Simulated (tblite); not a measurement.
# C4H10GeO2Se: the cost of one run

Computed with tblite 0.8.0 and PySCF 2.14.0, with density-fitted response routines of our own, on a single molecule in the gas phase. Atoms count from 0, in the outputs and in this text.

## 1. The molecule as given

18 atoms, charge 0, multiplicity 1; geometry from: force field or distance geometry start.

Bonds of the start (Å): C0–O1 1.34, O1–C2 1.39, C2–C3 1.48, C3–O4 1.23, C2–Se5 1.90, Se5–C6 1.95, C6–Ge7 1.96, C0–H8 1.12, C0–H9 1.09, C0–H10 1.13, C2–H11 1.12, C3–H12 1.12, C6–H13 1.11, C6–H14 1.11, Ge7–H15 1.57, Ge7–H16 1.54, Ge7–H17 1.55.

## 2. Optimising the geometry with GFN2-xTB

What the job is given:

```
{"job": {"kind": "relax", "xc": "GFN2-xTB", "basis": "xTB"}, "charge": 0, "multiplicity": 1}
C     -3.268600     0.594200    -1.091400
O     -2.197400     1.099000    -0.458300
C     -1.123000     0.254400    -0.202900
C     -0.941600     0.045500     1.255300
O     -0.059200    -0.672300     1.723600
Se     0.533300     0.789000    -0.971600
C      1.761200    -0.710000    -0.775200
Ge     3.616400    -0.115200    -0.594100
H     -3.676300    -0.239400    -0.471700
H     -3.158000     0.269700    -2.123200
H     -4.077500     1.389400    -1.104700
H     -1.403300    -0.743800    -0.617900
H     -1.625800     0.533500     1.991200
H      1.714300    -1.434900    -1.614400
H      1.548100    -1.294400     0.145600
H      3.885800     0.450400     0.843500
H      4.603900    -1.264700    -0.886900
H      3.858900     1.055800    -1.588000
```

Command:

```sh
$ OMP_NUM_THREADS=1 python probes_run.py task.json out
```

This one command runs all jobs of the session in turn.

**Question.** How long does this first job take on 1 thread of Arm Neoverse N1, shared host, and how much memory does it need?

About 2.4 s, with a peak of 0.18 GiB.
